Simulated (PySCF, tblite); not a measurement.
# C₆H₈FGeN: geometry, infrared bands and NMR shifts

Wanted: the infrared bands and NMR shifts of C₆H₈FGeN (`N#C[C@@H]1CC(CF)=[CH][GeH2]1`), by calculation.

The runs use tblite 0.8.0 and PySCF 2.14.0, with density-fitted response routines of our own; the level of theory stands in each step. All values are computed, except where a source is named. Atoms count from 0, in the outputs and in this text.

## Step 1: Starting geometry

17 atoms, charge 0, multiplicity 1; geometry from: force field or distance geometry start.

Bonds of the start (Å): N0–C1 1.13, C1–C2 1.45, C2–C3 1.49, C3–C4 1.43, C4–C5 1.52, C5–F6 1.37, C4–C7 1.32, C7–Ge8 1.96, Ge8–C2 1.99, C2–H9 1.10, C3–H10 1.13, C3–H11 1.13, C5–H12 1.12, C5–H13 1.12, C7–H14 1.08, Ge8–H15 1.52, Ge8–H16 1.52.

## Step 2: Geometry optimisation with GFN2-xTB

What the job is given:

```
{"job": {"kind": "relax", "xc": "GFN2-xTB", "basis": "xTB"}, "charge": 0, "multiplicity": 1}
N     -1.315500     2.844400     0.474700
C     -1.284100     1.737700     0.719100
C     -1.212100     0.327300     1.057400
C      0.175200    -0.202900     1.014000
C      0.773400    -0.256900    -0.282300
C      2.264100    -0.053100    -0.522400
F      2.588700    -0.137000    -1.847500
C     -0.016800    -0.477300    -1.315100
Ge    -1.807200    -0.672700    -0.554500
H     -1.811200     0.036700     1.929200
H      0.783900     0.518200     1.642500
H      0.259300    -1.162600     1.606700
H      2.482400     0.931000    -0.042700
H      2.839800    -0.818500     0.066700
H      0.233400    -0.544200    -2.366900
H     -2.878200     0.077400    -1.333100
H     -2.082200    -2.135400    -0.255800
```

Run with:

```bash
OMP_NUM_THREADS=1 python probes_run.py task.json out
```

One launch serves the whole session: the jobs run in the order shown.

Standard output:

```text
step      E/eV     max force
  0    -718.42745    5.031
  1    -718.75194    4.645
  2    -718.72630    6.877
  3    -718.94954    0.650
  4    -718.98798    0.485
  5    -719.03547    0.424
  6    -719.04477    0.356
  7    -719.06224    0.259
  8    -719.07269    0.268
  9    -719.08235    0.203
 10    -719.08835    0.187
 11    -719.09307    0.155
 12    -719.09658    0.126
 13    -719.09926    0.109
 14    -719.10101    0.080
 15    -719.10206    0.065
 16    -719.10283    0.073
 17    -719.10363    0.071
 18    -719.10451    0.085
 19    -719.10546    0.081
 20    -719.10647    0.082
 21    -719.10757    0.079
 22    -719.10886    0.099
 23    -719.11046    0.121
 24    -719.11236    0.133
 25    -719.11426    0.102
 26    -719.11592    0.096
 27    -719.11744    0.099
 28    -719.11909    0.097
 29    -719.12084    0.123
 30    -719.12245    0.131
 31    -719.12388    0.109
 32    -719.12527    0.095
 33    -719.12667    0.087
 34    -719.12796    0.084
 35    -719.12908    0.090
 36    -719.13014    0.089
 37    -719.13120    0.081
 38    -719.13211    0.075
 39    -719.13277    0.074
 40    -719.13333    0.076
 41    -719.13396    0.080
 42    -719.13468    0.073
 43    -719.13535    0.058
 44    -719.13586    0.062
 45    -719.13629    0.052
 46    -719.13674    0.050
 47    -719.13718    0.058
 48    -719.13754    0.064
 49    -719.13782    0.061
 50    -719.13810    0.052
 51    -719.13842    0.057
 52    -719.13878    0.050
 53    -719.13908    0.041
 54    -719.13932    0.043
 55    -719.13964    0.041
 56    -719.13996    0.050
 57    -719.14026    0.046
 58    -719.14053    0.041
 59    -719.14080    0.047
 60    -719.14112    0.061
 61    -719.14149    0.069
 62    -719.14189    0.065
 63    -719.14228    0.060
 64    -719.14265    0.060
 65    -719.14296    0.052
 66    -719.14317    0.036
 67    -719.14329    0.029
 68    -719.14342    0.029
 69    -719.14357    0.035
 70    -719.14373    0.034
 71    -719.14385    0.027
 72    -719.14391    0.016
 73    -719.14394    0.015
 74    -719.14397    0.012
 75    -719.14398    0.014
 76    -719.14400    0.009
```

The steps of the relaxation: (not every step is listed) (the energy doesn't fall at every step)

```
step  energy from step 0 (eV)  largest force (eV/Å)
   0                   0.0000                5.0306
   1                  -0.3245                4.6450
   2                  -0.2989                6.8769
   3                  -0.5221                0.6502
   4                  -0.5605                0.4854
   5                  -0.6080                0.4235
   6                  -0.6173                0.3562
   7                  -0.6348                0.2590
   8                  -0.6452                0.2680
  14                  -0.6736                0.0801
  20                  -0.6790                0.0819
  26                  -0.6885                0.0959
  32                  -0.6978                0.0949
  38                  -0.7047                0.0748
  44                  -0.7084                0.0622
  50                  -0.7106                0.0522
  56                  -0.7125                0.0497
  62                  -0.7144                0.0654
  68                  -0.7160                0.0293
  71                  -0.7164                0.0275
  72                  -0.7165                0.0155
  73                  -0.7165                0.0146
  74                  -0.7165                0.0124
  75                  -0.7165                0.0136
  76                  -0.7165                0.0090
```

Distances of close pairs at the start and the end, largest changes first:

```csv
bond,before (Å),after (Å),change (Å)
C3–C4,1.429,1.508,+0.079
C2–C3,1.486,1.540,+0.054
C3–H10,1.134,1.094,-0.040
C3–H11,1.131,1.094,-0.037
C2–Ge8,1.988,2.016,+0.028
C5–H13,1.124,1.097,-0.027
C4–C5,1.524,1.498,-0.025
Ge8–H15,1.522,1.500,-0.022
```

The next job starts from the end point, and lists it.

## Step 3: Infrared spectrum with GFN2-xTB

What the job is given:

```
{"job": {"kind": "ir", "xc": "GFN2-xTB", "basis": "xTB"}, "charge": 0, "multiplicity": 1}
N     -1.715655     2.753727     0.927360
C     -1.503062     1.630487     0.986361
C     -1.219166     0.228712     1.029012
C      0.302602    -0.008687     1.045985
C      0.823054    -0.252155    -0.347864
C      2.306494    -0.117199    -0.510132
F      2.728523    -0.534297    -1.744498
C     -0.016460    -0.584135    -1.324779
Ge    -1.851351    -0.592426    -0.699782
H     -1.697482    -0.187196     1.917572
H      0.823463     0.840116     1.498609
H      0.527365    -0.890081     1.653973
H      2.611005     0.932609    -0.406739
H      2.841965    -0.723561     0.231386
H      0.331488    -0.791909    -2.322357
H     -2.828856     0.259671    -1.454274
H     -2.470926    -1.951645    -0.489744
```

Standard output:

```text
mode    cm-1     km/mol
  1      33.8      5.75
  2      76.2      7.59
  3     109.0      5.55
  4     152.5      2.81
  5     172.8      3.59
  6     204.8      3.01
  7     325.3     10.62
  8     372.7     11.35
  9     389.1     11.69
 10     400.5      2.50
 11     449.6     38.86
 12     517.5      9.92
 13     539.2      4.00
 14     580.3     12.05
 15     591.0    125.75
 16     668.3     35.71
 17     741.1     73.28
 18     773.8     36.58
 19     829.0    229.51
 20     872.2      5.32
 21     911.4     11.93
 22     947.4      0.96
 23     999.7     11.17
 24    1042.1     85.68
 25    1050.1     18.65
 26    1073.9     13.49
 27    1098.6     10.13
 28    1165.2      1.10
 29    1202.0      2.01
 30    1213.0      4.53
 31    1240.7     15.52
 32    1306.2      2.97
 33    1326.4      3.59
 34    1421.6      3.21
 35    1461.6      5.65
 36    1663.3     44.57
 37    1934.4    299.02
 38    2019.5    398.76
 39    2390.6    275.05
 40    2904.6     16.13
 41    2920.7     22.86
 42    2936.5     15.56
 43    2950.7     28.09
 44    2961.8     36.87
 45    3099.1      8.49
```

The strongest bands and the atoms that carry them (share of the mass-weighted mode):

| cm⁻¹ | km/mol | atoms |
| --- | --- | --- |
| 591 | 125.8 | H16 44 %, H15 43 % |
| 741 | 73.3 | C7 46 %, H14 16 % |
| 829 | 229.5 | H15 47 %, H16 47 % |
| 1042 | 85.7 | C5 25 %, C2 16 %, F6 16 % |
| 1663 | 44.6 | C4 59 %, C7 36 % |
| 1934 | 299.0 | H16 85 %, H15 14 % |
| 2020 | 398.8 | H15 84 %, H16 14 % |
| 2391 | 275.1 | C1 60 %, N0 39 % |

## Step 4: NMR shieldings: PBE0/pcSseg-1

The job, as its differences from that of step 3:

```diff
@@ -1,2 +1,2 @@
-{"job": {"kind": "ir", "xc": "GFN2-xTB", "basis": "xTB"}, "charge": 0, "multiplicity": 1}
+{"job": {"kind": "nmr", "xc": "PBE0", "basis": "pcSseg-1"}, "charge": 0, "multiplicity": 1}
 N     -1.715655     2.753727     0.927360
```

With the program's defaults for keys left out, this is: GIAO PBE0/pcSseg-1 NMR shielding, non-relativistic, gas phase.

Standard output:

```text
coarse grid: 68696 points
cycle   1  E = -2463.9201203168  dE =  6.191e-01  |g| = 1.049e+00  |ddm| = 4.024e+00
cycle   2  E = -2463.7328156849  dE =  1.873e-01  |g| = 1.397e+00  |ddm| = 1.717e+00
cycle   3  E = -2464.0141048100  dE = -2.813e-01  |g| = 3.898e-01  |ddm| = 1.264e+00
cycle   4  E = -2464.0442373402  dE = -3.013e-02  |g| = 1.040e-01  |ddm| = 3.124e-01
cycle   5  E = -2464.0461021112  dE = -1.865e-03  |g| = 2.611e-02  |ddm| = 8.538e-02
cycle   6  E = -2464.0462182291  dE = -1.161e-04  |g| = 7.630e-03  |ddm| = 2.540e-02
cycle   7  E = -2464.0462296694  dE = -1.144e-05  |g| = 2.547e-03  |ddm| = 8.666e-03
cycle   8  E = -2464.0462311227  dE = -1.453e-06  |g| = 5.385e-04  |ddm| = 2.410e-03
final grid: 145864 points
cycle   9  E = -2464.0462373594  dE = -1.664e-08  |g| = 8.211e-04  |ddm| = 3.001e-03
cycle  10  E = -2464.0462370697  dE =  2.897e-07  |g| = 1.410e-03  |ddm| = 1.649e-03
cycle  11  E = -2464.0462374855  dE = -4.158e-07  |g| = 2.231e-04  |ddm| = 1.114e-03
cycle  12  E = -2464.0462374951  dE = -9.619e-09  |g| = 3.212e-05  |ddm| = 1.654e-04
cycle  13  E = -2464.0462374954  dE = -2.083e-10  |g| = 1.269e-05  |ddm| = 3.877e-05
converged SCF energy = -2464.0462374954

GIAO shielding tensors (ppm)
atom      isotropic    diamagn.    paramagn.     s11        s22        s33       span
  0 N      -26.159     340.316    -366.475   -200.769   -165.176    287.469    488.238
  1 C       59.202     259.578    -200.376    -65.847    -51.890    295.343    361.190
  2 C      176.265     252.352     -76.087    164.662    174.177    189.956     25.295
  3 C      145.460     248.016    -102.556    121.629    148.400    166.351     44.722
  4 C       19.543     263.475    -243.932    -96.270     33.120    121.778    218.048
  5 C       99.118     239.386    -140.268     68.811     79.587    148.956     80.145
  6 F      422.559     469.727     -47.168    398.091    408.935    460.650     62.559
  7 C       65.125     254.495    -189.370    -33.126     59.127    169.373    202.500
  8 Ge    1393.610    2754.248   -1360.638   1226.075   1412.838   1541.917    315.842
  9 H       29.414      29.233       0.181     25.139     26.173     36.929     11.790
 10 H       29.210      31.583      -2.373     23.952     29.414     34.264     10.312
 11 H       29.120      31.051      -1.931     24.289     27.493     35.578     11.290
 12 H       26.343      27.658      -1.315     21.810     27.698     29.521      7.710
 13 H       26.509      27.408      -0.900     21.453     28.357     29.716      8.263
 14 H       25.225      32.105      -6.881     22.444     25.396     27.834      5.390
 15 H       26.699      28.517      -1.818     20.416     21.444     38.238     17.822
 16 H       26.639      28.548      -1.910     20.358     20.992     38.566     18.208
```

It took 83 s on 1 thread of Arm Neoverse N1, shared host; peak memory 0.9 GiB.

The references, computed at this level on geometries of the same kind, shield at (ppm): ¹H TMS 31.72, ¹³C TMS 186.9, ¹⁹F CFCl3 170.9, ¹⁵N NH3 267.7, ⁷³Ge GeMe4 1331. Their shielding less the atom's gives the shift. The references are single molecules in the gas phase, so shifts against H2O, NH3, PH3, H3PO4 or CFCl3 are not on the usual liquid scales and can be off by tens of ppm.

```
atoms                                                  environment  σ (ppm)  δ (ppm)
   C4                              fully substituted alkene carbon     19.5    167.4
   C1                                               nitrile carbon     59.2    127.7
   C7                                                    alkene CH     65.1    121.8
   C5                                  allylic sp3 CH2 bonded to F     99.1     87.8
   C3                                              allylic sp3 CH2    145.5     41.5
   C2                          sp3 CH bonded to Ge, α to a nitrile    176.3     10.7
  H14                                     hydrogen on an alkene CH    25.22     6.49
  H12                   hydrogen on an allylic sp3 CH2 bonded to F    26.34     5.37
  H13                   hydrogen on an allylic sp3 CH2 bonded to F    26.51     5.21
  H16  hydrogen on a germanium bonded to 2 C, in a 5-membered ring    26.64     5.08
  H15  hydrogen on a germanium bonded to 2 C, in a 5-membered ring    26.70     5.02
  H11                               hydrogen on an allylic sp3 CH2    29.12     2.60
  H10                               hydrogen on an allylic sp3 CH2    29.21     2.51
   H9           hydrogen on an sp3 CH bonded to Ge, α to a nitrile    29.41     2.30
   N0                                             nitrile nitrogen    -26.2    293.9
   F6                                    fluorine on an sp3 carbon    422.6   -251.6
  Ge8           germanium bonded to 2 C, 2 H, in a 5-membered ring     1394      -63
```

Charges from the same density, by scheme (e):

```
atoms  Mulliken    IAO  Hirshfeld  ESP fit
   N0     -0.25  -0.27      -0.24    -0.49
   C1      0.15   0.13       0.07     0.40
   C2     -0.56  -0.38      -0.08    -0.32
   C3     -0.07  -0.26      -0.06    -0.16
   C4     -0.39   0.01       0.00     0.19
   C5      0.32   0.04       0.03    -0.07
   F6     -0.33  -0.32      -0.11    -0.21
   C7     -0.30  -0.42      -0.15    -0.43
  Ge8      0.59   0.66       0.36     0.43
```

Mayer bond orders: N0–C1 3.05, C1–C2 0.97, C2–C3 0.99, C3–C4 1.00, C4–C5 1.01, C5–F6 0.91, C4–C7 1.81, C7–Ge8 0.91, Ge8–C2 0.81.

Ring of atoms C2, C3, C4, C7, Ge8: NICS(0) -3.1, NICS(1) -3.4, NICS(1)zz -2.1 ppm (means of both faces).

## Step 5: Outcome

| quantity | value |
| --- | --- |
| strongest single infrared mode (GFN2-xTB) | 2020 cm⁻¹, 399 km/mol |
| zero-point energy (GFN2-xTB) | 74.4 kcal/mol |
| ¹³C shifts against TMS (PBE0/pcSseg-1) | 167.4, 127.7, 121.8, 87.8, 41.5, 10.7 ppm |
| ¹H shifts against TMS (PBE0/pcSseg-1) | 6.49, 5.37, 5.21, 5.08, 5.02, 2.60, 2.51, 2.30 ppm |
| ¹⁵N shifts against NH3 (PBE0/pcSseg-1) | 293.9 ppm |
| ¹⁹F shifts against CFCl3 (PBE0/pcSseg-1) | -251.6 ppm |
| ⁷³Ge shifts against GeMe4 (PBE0/pcSseg-1) | -63 ppm |

What this shows: Over 76 steps the energy fell by 0.717 eV; of the close pairs, C3–C4 changed most, 1.429 to 1.508 Å. All 45 modes are real, so the xTB geometry is a minimum. The strongest single mode, at 2020 cm⁻¹, moves mainly H15. Unscaled tight-binding wavenumbers are off by several per cent, some by more. Its intensities can rank the bands wrongly. H14 (hydrogen on an alkene CH) lies farthest downfield among hydrogen, at 6.49 ppm; a vinylic proton, deshielded by the sp2 carbon and the C=C anisotropy. At PBE0/pcSseg-1: The widest tensor belongs to N0: span 488 ppm, with a paramagnetic part of -366 ppm. Spin-orbit coupling is left out, which matters for shieldings and couplings at and beside the heavy atoms.
